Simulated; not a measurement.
# Zn2O3: one candidate of a structure search, part 2 of 3

The task: take a trial cell of Zn2O3 to zero force and stress.

DFT PBE, scalar-relativistic, plane waves, PAW. The steps go on from the part before.

## Step 4: A loose first relaxation

The input, input.yaml:

```yaml
crystal:
  lattice:
    - [3.90410778, 0.0, 0.0]
    - [-1.95205389, 3.38105652, 0.0]
    - [0.0, 0.0, 4.08747822]
  atoms:
    - { symbol: Zn, position: [0.0, 0.0, 0.24602118] }
    - { symbol: Zn, position: [0.0, 0.0, 0.75397882] }
    - { symbol: O, position: [0.5, 0.0, 0.5] }
    - { symbol: O, position: [0.0, 0.5, 0.5] }
    - { symbol: O, position: [0.5, 0.5, 0.5] }
basis:
  ecutwfc: 420
kpoints:
  mp_grid: { grid: [6, 6, 4] }
hamiltonian:
  xc: pbe
scf:
  occupations: { method: gaussian, width: 0.1 }
  lower_state_search: "off"
output:
  forces: true
  stress: true
  eigenvalues: true
relax:
  adjacent_minimum: "off"
  f_tol: 0.04
  max_steps: 70
  cell: { stress_tol: 0.4 }
```

Launch:

```console
> dft run input.yaml --threads 1 --pin off --max-ram 2560MiB --backend cpu --events-out ev --progress --plain --runs-dir out
```

Log:

```text
Warning: RAYON_NUM_THREADS=1 ignored (pool sized by the plan → 1); use --threads N
Engine: dft, aarch64-unknown-linux-gnu
Pseudopotentials: kind: paw
Pseudopotential: Zn, paw, valence charge 12, recommended cutoff 420 eV (normal), Zn.paw
Pseudopotential: O, paw, valence charge 6, recommended cutoff 420 eV (normal), O.paw
Functional definition: PBE
  parameter kappa = 0.804
  parameter beta = 0.06672455060314922
  exchange = pbe_x(kappa = kappa, mu = beta*pi^2/3)
  correlation = pbe_c(beta = beta)
Crystal: 5 atoms, lattice volume = 53.955 Å³
Basis set: ecut = 420 eV, 1081 PW (Γ), exchange–correlation on 54×54×60 points (8 copies of the dense FFT grid, shifted against one another)
Bands: 26, of which v1, the nominal top of the filled ones, is band 21 counted from 1 (20 counted from 0)
Symmetry: 24 space group operations
Space group: P6/mmm (ITA 191), of the structure as read, at distance tolerance 3.8e-5 Å
k-points: 21 of 144
Non-local potential: Zn, projectors of the file, l = 0: 2, l = 1: 2, l = 2: 3, l = 3: 1
Non-local potential: O, projectors of the file, l = 0: 2, l = 1: 2, l = 2: 1
PAW form: soft (Blöchl's): semilocal exchange-correlation on the pseudo side does not see the compensation charge
PAW one-centre angular grid: Zn, 590 points (default); XC on 64 Gauss nodes
PAW one-centre angular grid: O, 110 points (default); XC on 64 Gauss nodes
Initial density: superposition of atomic densities (neutral atoms: chi_scale 0, normalization atom), corrected by the library's trained network
Initial wavefunctions: pseudopotential atomic-orbital guess
Functional: x = pbe(κ = 0.804, μ = 0.2195149727645171), c = pbe(β = 0.06672455060314922)
SCF iter   1: F=—  HF=-8328.210179 eV  |F-HF|=—  |Δ(HF+E_count)|=         —  Δρ=1.82e-2  dr2=1.94e-1  ethr=1.77e-3  ⟨swp⟩=5.6  Hψ=2536  notcnv=0
preconditioner: auto → LDOS  [metal: Δε(μ)=0.056 eV  Ē_g=11.277 eV  σ=0.100 eV  W_gap=0.30  n_scr=20 (ndim 8)  ℏωp=32.8 eV  f_vac=0.116  D(μ)=3.18/eV (n_scr^D=28)  β→1.0]
SCF iter   2: F=—  HF=-8328.191169 eV  |F-HF|=—  |Δ(HF+E_count)|=   1.90e-2  Δρ=9.16e-3  dr2=5.05e-2  ethr=4.62e-4  ⟨swp⟩=2.0  Hψ=795  notcnv=0  defer=12
SCF iter   3: F=—  HF=-8328.190535 eV  |F-HF|=—  |Δ(HF+E_count)|=   6.34e-4  Δρ=7.18e-3  dr2=2.32e-2  ethr=1.20e-4  ⟨swp⟩=2.0  Hψ=990  notcnv=0  defer=12
SCF iter   4: F=—  HF=-8328.185346 eV  |F-HF|=—  |Δ(HF+E_count)|=   5.19e-3  Δρ=4.65e-3  dr2=1.13e-2  ethr=5.53e-5  ⟨swp⟩=2.0  Hψ=1179  notcnv=0  defer=12
SCF iter   5: F=—  HF=-8328.182389 eV  |F-HF|=—  |Δ(HF+E_count)|=   2.96e-3  Δρ=1.24e-3  dr2=4.82e-4  ethr=2.68e-5  ⟨swp⟩=2.0  Hψ=847  notcnv=0  defer=12
SCF iter   6: F=—  HF=-8328.182545 eV  |F-HF|=—  |Δ(HF+E_count)|=   1.57e-4  Δρ=4.97e-4  dr2=5.28e-5  ethr=1.15e-6  ⟨swp⟩=2.6  Hψ=885  notcnv=0  defer=12
SCF iter   7: F=—  HF=-8328.182545 eV  |F-HF|=—  |Δ(HF+E_count)|=   5.49e-7  Δρ=1.68e-4  dr2=4.85e-6  ethr=1.26e-7  ⟨swp⟩=2.1  Hψ=876  notcnv=0  defer=12
SCF iter   8: F=—  HF=-8328.182549 eV  |F-HF|=—  |Δ(HF+E_count)|=   4.52e-6  Δρ=4.58e-5  dr2=4.01e-7  ethr=1.16e-8  ⟨swp⟩=2.1  Hψ=878  notcnv=0  defer=12
SCF iter   9: F=-8328.182549 eV  HF=-8328.182549 eV  |F-HF|=3.44e-8  |Δ(HF+E_count)|=   3.40e-7  Δρ=1.40e-5  dr2=4.43e-8  ethr=2.38e-10  ⟨swp⟩=7.8  Hψ=2626  notcnv=0
SCF 1 converged in 9 iterations: F = -8328.182549 eV  dr2 = 4.43e-8
relax step   1: F+E_penalty+E_count = -8328.18254941 eV  Δ(F+E_penalty+E_count) = +0.000e0 eV  max|allowed force component| = 1.107e-1 eV/Å  Δτ_max = 0.0000 Å  P = +38.730 GPa  Ω = 53.955 Å³  (9 SCF iters, dr2 threshold 1.00e-7 eV, accepted)
Crystal: 5 atoms, lattice volume = 58.157 Å³
Basis set: ecut = 420 eV, 1155 PW (Γ), exchange–correlation on 54×54×60 points (8 copies of the dense FFT grid, shifted against one another)
Initial density: handed on by an earlier stage of this run
Initial wavefunctions: those handed on with the density
iter 1 solved again at ethr=3.41e-4 eV; its pass at ethr=3.10e-3 eV (dr2=1.43e-1 eV) is discarded
SCF iter   1: F=—  HF=-8329.222970 eV  |F-HF|=—  |Δ(HF+E_count)|=         —  Δρ=1.09e-2  dr2=1.44e-1  ethr=3.41e-4  ⟨swp⟩=1.1  Hψ=3095  notcnv=0
preconditioner: auto → LDOS  [metal: Δε(μ)=0.056 eV  Ē_g=10.803 eV  σ=0.100 eV  W_gap=0.30  n_scr=20 (ndim 8)  ℏωp=31.6 eV  f_vac=0.128  D(μ)=3.81/eV (n_scr^D=28)  β→1.0]
SCF iter   2: F=—  HF=-8329.203466 eV  |F-HF|=—  |Δ(HF+E_count)|=   1.95e-2  Δρ=8.30e-3  dr2=3.32e-2  ethr=3.41e-4  ⟨swp⟩=2.5  Hψ=966  notcnv=0
SCF iter   3: F=—  HF=-8329.206780 eV  |F-HF|=—  |Δ(HF+E_count)|=   3.31e-3  Δρ=7.43e-3  dr2=3.58e-2  ethr=7.90e-5  ⟨swp⟩=2.0  Hψ=1160  notcnv=0  defer=8
SCF iter   4: F=—  HF=-8329.196944 eV  |F-HF|=—  |Δ(HF+E_count)|=   9.84e-3  Δρ=2.63e-3  dr2=4.81e-3  ethr=7.90e-5  ⟨swp⟩=2.0  Hψ=1019  notcnv=0  defer=12
SCF iter   5: F=—  HF=-8329.195950 eV  |F-HF|=—  |Δ(HF+E_count)|=   9.95e-4  Δρ=1.14e-3  dr2=3.59e-4  ethr=1.14e-5  ⟨swp⟩=2.5  Hψ=964  notcnv=0  defer=4
SCF iter   6: F=—  HF=-8329.196112 eV  |F-HF|=—  |Δ(HF+E_count)|=   1.62e-4  Δρ=5.53e-4  dr2=6.70e-5  ethr=8.55e-7  ⟨swp⟩=2.4  Hψ=827  notcnv=0  defer=4
SCF iter   7: F=—  HF=-8329.196199 eV  |F-HF|=—  |Δ(HF+E_count)|=   8.76e-5  Δρ=2.19e-4  dr2=9.05e-6  ethr=1.60e-7  ⟨swp⟩=2.1  Hψ=881  notcnv=0  defer=4
SCF iter   8: F=—  HF=-8329.196213 eV  |F-HF|=—  |Δ(HF+E_count)|=   1.39e-5  Δρ=4.98e-5  dr2=5.38e-7  ethr=2.15e-8  ⟨swp⟩=2.0  Hψ=890  notcnv=0  defer=4
SCF iter   9: F=-8329.196214 eV  HF=-8329.196214 eV  |F-HF|=9.32e-8  |Δ(HF+E_count)|=   4.78e-7  Δρ=1.49e-5  dr2=5.36e-8  ethr=1.19e-9  ⟨swp⟩=6.8  Hψ=2363  notcnv=0
SCF 2 converged in 9 iterations: F = -8329.196214 eV  dr2 = 5.36e-8
relax step   2: F+E_penalty+E_count = -8329.19621389 eV  Δ(F+E_penalty+E_count) = -1.014e0 eV  max|allowed force component| = 9.543e-1 eV/Å  Δτ_max = 0.0112 Å  P = +22.414 GPa  Ω = 58.157 Å³  energy of the carried Pulay correction = -1.825e-2 eV  (9 SCF iters, dr2 threshold 5.00e-7 eV, accepted)
Crystal: 5 atoms, lattice volume = 62.757 Å³
Basis set: ecut = 420 eV, 1239 PW (Γ), exchange–correlation on 54×54×60 points (8 copies of the dense FFT grid, shifted against one another)
iter 1 solved again at ethr=1.73e-4 eV; its pass at ethr=3.10e-3 eV (dr2=7.28e-2 eV) is discarded
SCF iter   1: F=—  HF=-8329.788517 eV  |F-HF|=—  |Δ(HF+E_count)|=         —  Δρ=7.74e-3  dr2=7.30e-2  ethr=1.73e-4  ⟨swp⟩=1.0  Hψ=3181  notcnv=0
preconditioner: auto → LDOS  [insulator: Δε(μ)=0.139 eV  Ē_g=10.362 eV  σ=0.100 eV  W_gap=0.58  n_scr=20 (ndim 8)  ℏωp=30.4 eV  f_vac=0.142  D(μ)=4.54/eV (n_scr^D=58)  ε∞_Penn≈9.6  β→1.0]
SCF iter   2: F=—  HF=-8329.780583 eV  |F-HF|=—  |Δ(HF+E_count)|=   7.93e-3  Δρ=6.92e-3  dr2=2.67e-2  ethr=1.73e-4  ⟨swp⟩=2.0  Hψ=994  notcnv=0
SCF iter   3: F=—  HF=-8329.779103 eV  |F-HF|=—  |Δ(HF+E_count)|=   1.48e-3  Δρ=5.16e-3  dr2=2.16e-2  ethr=6.37e-5  ⟨swp⟩=2.0  Hψ=1146  notcnv=0  defer=3
SCF iter   4: F=—  HF=-8329.774405 eV  |F-HF|=—  |Δ(HF+E_count)|=   4.70e-3  Δρ=2.46e-3  dr2=6.24e-3  ethr=5.14e-5  ⟨swp⟩=2.0  Hψ=773  notcnv=0  defer=4
SCF iter   5: F=—  HF=-8329.773675 eV  |F-HF|=—  |Δ(HF+E_count)|=   7.30e-4  Δρ=1.01e-3  dr2=8.69e-4  ethr=1.49e-5  ⟨swp⟩=1.8  Hψ=583  notcnv=0  defer=4
SCF iter   6: F=—  HF=-8329.773575 eV  |F-HF|=—  |Δ(HF+E_count)|=   9.93e-5  Δρ=4.92e-4  dr2=5.89e-5  ethr=2.07e-6  ⟨swp⟩=2.0  Hψ=855  notcnv=0  defer=4
SCF iter   7: F=—  HF=-8329.773587 eV  |F-HF|=—  |Δ(HF+E_count)|=   1.15e-5  Δρ=2.13e-4  dr2=9.94e-6  ethr=1.40e-7  ⟨swp⟩=2.4  Hψ=897  notcnv=0  defer=4
SCF iter   8: F=—  HF=-8329.773600 eV  |F-HF|=—  |Δ(HF+E_count)|=   1.31e-5  Δρ=7.20e-5  dr2=1.82e-6  ethr=2.37e-8  ⟨swp⟩=2.0  Hψ=878  notcnv=0  defer=4
SCF iter   9: F=-8329.773601 eV  HF=-8329.773600 eV  |F-HF|=1.60e-7  |Δ(HF+E_count)|=   3.26e-7  Δρ=2.21e-5  dr2=1.35e-7  ethr=1.19e-9  ⟨swp⟩=7.5  Hψ=2637  notcnv=0
SCF 3 converged in 9 iterations: F = -8329.773601 eV  dr2 = 1.35e-7
relax step   3: F+E_penalty+E_count = -8329.77360053 eV  Δ(F+E_penalty+E_count) = -5.774e-1 eV  max|allowed force component| = 4.914e-1 eV/Å  Δτ_max = 0.0083 Å  P = +9.173 GPa  Ω = 62.757 Å³  energy of the carried Pulay correction = -3.674e-2 eV  (9 SCF iters, dr2 threshold 5.00e-7 eV, accepted)
[... from here on, the SCF cycles and remarks between the steps are left out ...]
relax step   4: F+E_penalty+E_count = -8329.97135060 eV  Δ(F+E_penalty+E_count) = -1.978e-1 eV  max|allowed force component| = 2.166e-1 eV/Å  Δτ_max = 0.0158 Å  P = +2.292 GPa  Ω = 65.525 Å³  energy of the carried Pulay correction = -4.718e-2 eV  (7 SCF iters, dr2 threshold 5.00e-7 eV, accepted)
relax step   5: F+E_penalty+E_count = -8329.98190059 eV  Δ(F+E_penalty+E_count) = -1.055e-2 eV  max|allowed force component| = 6.546e-2 eV/Å  Δτ_max = 0.0153 Å  P = -0.288 GPa  Ω = 66.570 Å³  energy of the carried Pulay correction = -5.100e-2 eV  (7 SCF iters, dr2 threshold 5.00e-7 eV, accepted)
relax step   6: F+E_penalty+E_count = -8329.98267078 eV  Δ(F+E_penalty+E_count) = -7.702e-4 eV  max|allowed force component| = 1.332e-2 eV/Å  Δτ_max = 0.0043 Å  P = -0.077 GPa  Ω = 66.517 Å³  energy of the carried Pulay correction = -5.081e-2 eV  (7 SCF iters, dr2 threshold 5.00e-7 eV, accepted)
relax step   7: F+E_penalty+E_count = -8330.25144608 eV  Δ(F+E_penalty+E_count) = -2.688e-1 eV  max|allowed force component| = 7.455e-3 eV/Å  Δτ_max = 0.0000 Å  P = +4.443 GPa  Ω = 66.517 Å³  stress off target by 9.35e0 GPa  SCF on the basis re-selected at this cell (its energy is not comparable with the rows above)  (9 SCF iters)
relax step   8: F+E_penalty+E_count = -8330.33148339 eV  Δ(F+E_penalty+E_count) = -8.004e-2 eV  max|allowed force component| = 1.128e-1 eV/Å  Δτ_max = 0.0065 Å  P = +0.829 GPa  Ω = 69.224 Å³  energy of the carried Pulay correction = -1.330e-2 eV  (7 SCF iters, dr2 threshold 5.00e-7 eV, accepted)
relax step   9: F+E_penalty+E_count = -8330.33246654 eV  Δ(F+E_penalty+E_count) = -9.831e-4 eV  max|allowed force component| = 5.078e-2 eV/Å  Δτ_max = 0.0172 Å  P = -0.138 GPa  Ω = 69.992 Å³  energy of the carried Pulay correction = -1.839e-2 eV  (7 SCF iters, dr2 threshold 5.00e-7 eV, accepted)
relax step  10: F+E_penalty+E_count = -8330.33444439 eV  Δ(F+E_penalty+E_count) = -1.978e-3 eV  max|allowed force component| = 6.878e-3 eV/Å  Δτ_max = 0.0051 Å  P = +0.012 GPa  Ω = 69.871 Å³  energy of the carried Pulay correction = -1.742e-2 eV  (6 SCF iters, dr2 threshold 5.00e-7 eV, accepted)
relax step  11: F+E_penalty+E_count = -8330.35960467 eV  Δ(F+E_penalty+E_count) = -2.516e-2 eV  max|allowed force component| = 4.008e-3 eV/Å  Δτ_max = 0.0000 Å  P = +0.237 GPa  Ω = 69.871 Å³  stress off target by 7.92e-1 GPa  SCF on the basis re-selected at this cell (its energy is not comparable with the rows above)  (7 SCF iters)
relax step  12: F+E_penalty+E_count = -8330.35928838 eV  Δ(F+E_penalty+E_count) = +3.163e-4 eV  max|allowed force component| = 1.566e-2 eV/Å  Δτ_max = 0.0019 Å  P = -0.008 GPa  Ω = 70.130 Å³  energy of the carried Pulay correction = -1.323e-3 eV  (6 SCF iters, dr2 threshold 5.00e-7 eV, accepted)
iter 1 solved again at ethr=1.97e-7 eV; its pass at ethr=3.10e-3 eV (dr2=8.28e-5 eV) is discarded
SCF iter   1: F=—  HF=-8330.360465 eV  |F-HF|=—  |Δ(HF+E_count)|=         —  Δρ=1.42e-4  dr2=6.50e-7  ethr=1.97e-7  ⟨swp⟩=3.1  Hψ=3809  notcnv=0
preconditioner: auto → LDOS  [metal: Δε(μ)=0.049 eV  Ē_g=9.906 eV  σ=0.100 eV  W_gap=0.26  n_scr=22 (ndim 8)  ℏωp=28.7 eV  f_vac=0.147  D(μ)=5.03/eV (n_scr^D=52)  β→1.0]
SCF iter   2: F=—  HF=-8330.360642 eV  |F-HF|=—  |Δ(HF+E_count)|=   1.77e-4  Δρ=2.13e-5  dr2=3.43e-7  ethr=1.55e-9  ⟨swp⟩=2.0  Hψ=990  notcnv=0
SCF iter   3: F=—  HF=-8330.360642 eV  |F-HF|=—  |Δ(HF+E_count)|=   4.70e-8  Δρ=1.24e-5  dr2=1.33e-7  ethr=8.16e-10  ⟨swp⟩=2.0  Hψ=809  notcnv=0
SCF iter   4: F=—  HF=-8330.360642 eV  |F-HF|=—  |Δ(HF+E_count)|=   1.15e-8  Δρ=7.89e-6  dr2=4.27e-8  ethr=3.16e-10  ⟨swp⟩=2.0  Hψ=891  notcnv=0
SCF iter   5: F=—  HF=-8330.360642 eV  |F-HF|=—  |Δ(HF+E_count)|=   7.46e-9  Δρ=1.68e-6  dr2=3.36e-9  ethr=1.02e-10  ⟨swp⟩=2.0  Hψ=810  notcnv=0
SCF iter   6: F=-8330.360642 eV  HF=-8330.360642 eV  |F-HF|=6.18e-11  |Δ(HF+E_count)|=   3.10e-9  Δρ=3.23e-7  dr2=1.20e-10  ethr=7.62e-12  ⟨swp⟩=4.2  Hψ=1841  notcnv=0
SCF 13 converged in 6 iterations: F = -8330.360642 eV  dr2 = 1.20e-10
relax step  13: F+E_penalty+E_count = -8330.36064209 eV  Δ(F+E_penalty+E_count) = -1.354e-3 eV  max|allowed force component| = 1.561e-2 eV/Å  Δτ_max = 0.0000 Å  P = +0.001 GPa  Ω = 70.130 Å³  stress off target by 1.70e-2 GPa  SCF on the basis re-selected at this cell (its energy is not comparable with the rows above)  (6 SCF iters)
basis re-selected at this cell: Δ(F+E_penalty+E_count) = -1.354e-3 eV, ΔP = +0.009 GPa vs the last step (what re-selecting the basis moved, of the pressure what is left beyond the Pulay correction that the steps carried, after the strain that the cell walked since its last selection, with what the two solves' SCF thresholds leave and, on support functions, any second-order correction that the steps lacked; it is no measure of the basis error at this ecutwfc). This SCF's stress stands 1.70e-2 GPa from its target on what of the cell is left free (relax.cell.stress_tol is 4.00e-1 GPa) and its largest allowed force component is 1.56e-2 eV/Å (relax.f_tol is 4.00e-2 eV/Å): within both
SCF converged after 6 iterations
Free energy (F): -8330.360642 eV
Harris-Foulkes:  -8330.360642 eV  (|F-HF|=6.18e-11)
Internal energy: -8330.335509 eV  (E = F + TS)
E sigma→0 (E₀):  -8330.348075 eV
Entropy (-TS):   -0.025133 eV (-5.027 meV/atom)
Fermi energy:    4.864674 eV
--- Per-component energies (eV) ---
  E_band       = -63.826130
  E_kinetic    = 770.583321
  E_local      = -5066.438954  (includes V_loc(G=0)·N_el)
  E_nonlocal   = 1377.982626
  E_hartree    = 2067.367515
  E_xc         = -489.029809
  E_vxc        = -377.312744  (∫ρ·V_xc dr)
  E_paw        = -4129.599393  (= ΣΔE_a)
  E_vpaw       = -903.381571  (= ΣTr[D̂ρ^β])
  E_aug_tail   = 0.005931  (compensation charges beyond the density's cutoff)
  E_ewald      = -2861.206745
  E_smearing   = -0.025133  (= −TS)
  E_closure    = -0.000000  (closes the sum)
  Σ components = -8330.360642   (vs F -8330.360642, Δ=0.00e0)
--- Forces (eV/Å), atoms counted from 1 ---
  atom   1  Zn     0.00000000    -0.00000000    -0.01560644
  atom   2  Zn     0.00000000     0.00000000     0.01560644
  atom   3  O      0.00000000     0.00000000     0.00000000
  atom   4  O      0.00000000     0.00000000     0.00000000
  atom   5  O      0.00000000    -0.00000000    -0.00000000
  max |Σ_I F_I| component: 3.47e-18 eV/Å
--- Stress (GPa, compression-positive) ---
        0.010429      -0.000000       0.000000
       -0.000000       0.010429       0.000000
        0.000000       0.000000      -0.017041
  P = ⅓ Tr σ = 0.0013 GPa (0.013 kbar)
--- Band table (eV; the first three rows and the last of 21) ---
  k-point 0: bands = ["-15.4914", "-10.7843", "-10.7843", "-2.3639", "-2.0245", "-2.0245", "-1.7471", "-1.1787", "-0.8483", "-0.8483", "-0.7464", "-0.7464", "-0.5436", "-0.5436", "0.4253", "0.4253", "0.4951", "1.9447", "4.0616", "4.0616", "6.1797", "7.4168", "7.4168", "8.1576", "10.6030", "13.3840"]
  k-point 1: bands = ["-15.4883", "-10.7836", "-10.7836", "-2.3623", "-1.9521", "-1.9521", "-1.5648", "-1.2727", "-0.8997", "-0.8997", "-0.7736", "-0.7736", "-0.6976", "-0.6976", "-0.1375", "0.6101", "0.6101", "2.9516", "4.0564", "4.0564", "6.1802", "6.8662", "7.4225", "7.4225", "11.8900", "12.6451"]
  k-point 2: bands = ["-15.4852", "-10.7830", "-10.7830", "-2.3611", "-1.8592", "-1.8592", "-1.4792", "-0.9834", "-0.9834", "-0.9336", "-0.9336", "-0.9293", "-0.9017", "-0.6664", "-0.6664", "0.7542", "0.7542", "4.0497", "4.0497", "4.2633", "5.4004", "6.1803", "7.4290", "7.4290", "12.1847", "12.1847"]
  k-point 20: bands = ["-13.6115", "-13.6115", "-11.1982", "-1.2409", "-1.2128", "-1.0628", "-1.0628", "-1.0520", "-1.0520", "-0.8681", "-0.8681", "-0.6459", "-0.6459", "-0.2515", "1.3355", "1.3355", "1.6404", "1.6404", "2.2306", "4.4002", "4.4002", "5.1156", "6.0276", "9.2632", "10.0244", "10.0244"]
--- Relaxed structure (10 steps of the walk, 10 accepted, 3 SCFs on fresh bases) ---
  F+E_penalty+E_count = -8330.36064209 eV   max|allowed force component| = 1.561e-2 eV/Å   (the final SCF, on the basis selected at the relaxed cell)
  cell:  # Å, volume = 70.1304 Å³
    - [4.0045507917690495, 0.0, 0.0]
    - [-2.0022753958845247, 3.468042716417085, 0.0]
    - [0.0, 0.0, 5.049725477607753]
  atoms:
    - { symbol: Zn, position: [-1.0425209655660806e-34, -2.975690506193544e-35, 0.2351434628268195] }
    - { symbol: Zn, position: [2.761484306653212e-35, -2.501004084467754e-35, 0.7648565371731806] }
    - { symbol: O, position: [0.5, 5.1028790335522404e-36, 0.5] }
    - { symbol: O, position: [-2.7755575615628914e-17, 0.49999999999999994, 0.5] }
    - { symbol: O, position: [0.5, 0.49999999999999994, 0.5] }
```

It took 31 s on 1 thread of Arm Neoverse V1, shared host; peak memory 0.34 GiB.

Relaxation path:

```
step  E - E(step 1) (eV/cell)  largest force component (eV/Å)  pressure (GPa)  volume (Å³)
   1                   0.0000                          0.1107           38.73        53.95
   2                  -1.0137                          0.9543           22.41        58.16
   3                  -1.5911                          0.4914            9.17        62.76
   4                  -1.7888                          0.2166            2.29        65.53
   5                  -1.7994                          0.0655           -0.29        66.57
   6                  -1.8001                          0.0133           -0.08        66.52
   7                  -2.0689                          0.0075            4.44        66.52
   8                  -2.1489                          0.1128            0.83        69.22
   9                  -2.1499                          0.0508           -0.14        69.99
  10                  -2.1519                          0.0069            0.01        69.87
  11                  -2.1771                          0.0040            0.24        69.87
  12                  -2.1767                          0.0157           -0.01        70.13
  13                  -2.1781                          0.0156            0.00        70.13
```

Step 1 is the start. Steps 7, 11, 13 each repeat the geometry before them on a plane-wave basis chosen anew, so the energy can jump there without any move.

|  | before | after | change |
| --- | --- | --- | --- |
| a (Å) | 3.904 | 4.005 | +2.6 % |
| b (Å) | 3.904 | 4.005 | +2.6 % |
| c (Å) | 4.087 | 5.050 | +23.5 % |
| volume (Å³/atom) | 10.79 | 14.03 | +30.0 % |
| shortest distance (Å) | 1.952 | 2.002 | +2.6 % |
| space group (0.01 Å) | P6/mmm | P6/mmm | same |

The run keeps the 24 symmetry operations of the start, so it could not have lowered the symmetry.

## Step 5: Spin check on a coarse mesh

The input, input.yaml:

```yaml
crystal:
  lattice:
    - [4.0045507918, 0.0, 0.0]
    - [-2.0022753959, 3.4680427164, 0.0]
    - [0.0, 0.0, 5.0497254776]
  atoms:
    - { symbol: Zn, position: [0.0, 0.0, 0.2351434628] }
    - { symbol: Zn, position: [0.0, 0.0, 0.7648565372] }
    - { symbol: O, position: [0.5, 0.0, 0.5], spin: 1.0 }
    - { symbol: O, position: [0.0, 0.5, 0.5], spin: 1.0 }
    - { symbol: O, position: [0.5, 0.5, 0.5], spin: 1.0 }
basis:
  ecutwfc: 420
kpoints:
  mp_grid: { grid: [6, 6, 4] }
hamiltonian:
  xc: pbe
scf:
  occupations: { method: gaussian, width: 0.1 }
  lower_state_search: "off"
output:
  forces: true
  stress: true
  eigenvalues: true
  populations: true
magnetization:
  spin_polarized: true
```

Launch:

```console
> dft run input.yaml --threads 1 --pin off --max-ram 2560MiB --backend cpu --events-out ev --progress --plain --runs-dir out
```

Log, cut to the lines that bear on the results:

```text
[...]
SCF converged after 17 iterations
Magnetization: 0.6536 μB (21.3268 up, 20.6732 down)
Absolute magnetization: 0.6741 μB (∫|ρ↑−ρ↓|, with the PAW one-centre terms)
Spin contamination: 0.0031 ħ² per cell (⟨S²⟩ above its minimum at these occupations)
[...]
        0.000000       0.026270       0.000000
        0.000000       0.000000       0.435215
  P = ⅓ Tr σ = 0.1626 GPa (1.626 kbar)
--- Band table (eV; the first three rows and the last of 42) ---
[... band rows left out ...]
[...]
--- Löwdin populations: 5 sites ---
  site symbol       q [e]    m [muB]
     0     Zn     11.0517     0.0226
     1     Zn     11.0517     0.0226
     2      O      6.5221     0.2020
     3      O      6.5221     0.2020
     4      O      6.5221     0.2020
  spilling = 0.007865 (of n_electrons = 42.000000)
```

Run time: 9 s. Hardware: 1 thread of Arm Neoverse V1, shared host; peak memory 0.36 GiB.

By site:

```
atom  moment in the atom's sphere (μB)  Löwdin electrons
 Zn1                              0.01             11.05
 Zn2                              0.01             11.05
  O3                              0.19              6.52
  O4                              0.19              6.52
  O5                              0.19              6.52
```

The Löwdin counts miss 0.33 of the 42 electrons, which the atomic orbitals do not span, so they are no charges.

The same cell is solved with trial moments on O. The largest site moment that stays is 0.19 μB and the cell's total 0.65 μB. The workflow keeps spin only above 0.25 μB on a site, so the next run goes without spin, although a moment survived, so a magnetic state may lie a little lower.

(Continued in part 3 of 3.)
